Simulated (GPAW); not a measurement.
The system is EuMo.

```
CELL_PARAMETERS angstrom
3.53145 0.00000 0.00000
0.00000 3.53145 0.00000
0.00000 0.00000 3.53145
ATOMIC_POSITIONS crystal
Eu 0.50000 0.50000 0.50000
Mo 0.00000 0.00000 0.00000
```

The cell was built by a generator and needn't be a form met in nature.

Alike in all runs: program GPAW 26.7.0; functional r2SCAN; potentials or basis GPAW PAW data sets (gpaw-data 1.2.1); cutoff 800 eV; basis pw; k mesh 6 × 6 × 6; occupations fermi-dirac, width 0.05 eV.

Starts and where they ended:

| start | free energy over the lowest (meV/atom) | net moment (μB) | site or absolute moments (μB) | gap |
| --- | --- | --- | --- | --- |
| collinear spin, ferromagnetic start of up to 8.5 μB | 0.0 | 9.06 | Eu +6.54; Mo +1.67 | none (metal or under the smearing width) |
| collinear spin, ferromagnetic start of up to 7 μB | 0.0 | 9.06 | Eu +6.54; Mo +1.67 | none (metal or under the smearing width) |
| no spin polarisation | 4256.3 | - | - | none (metal or under the smearing width) |

Allowing spin polarisation gains 4256 meV/atom. A still lower state may exist.

Caveats: one-centre terms of the f shell are cut off; without U or exact exchange the f levels are misplaced, which can close gaps and shift moments and volumes; spin-orbit coupling is left out, which moves the levels of the heavy elements (some runs).

Run times: 3 timed runs behind this (r2SCAN single point; inputs of 2 atoms) took 99 s to 5 min of wall time each, on one thread of Arm Neoverse V2. The hosts were shared, so the times are rough.
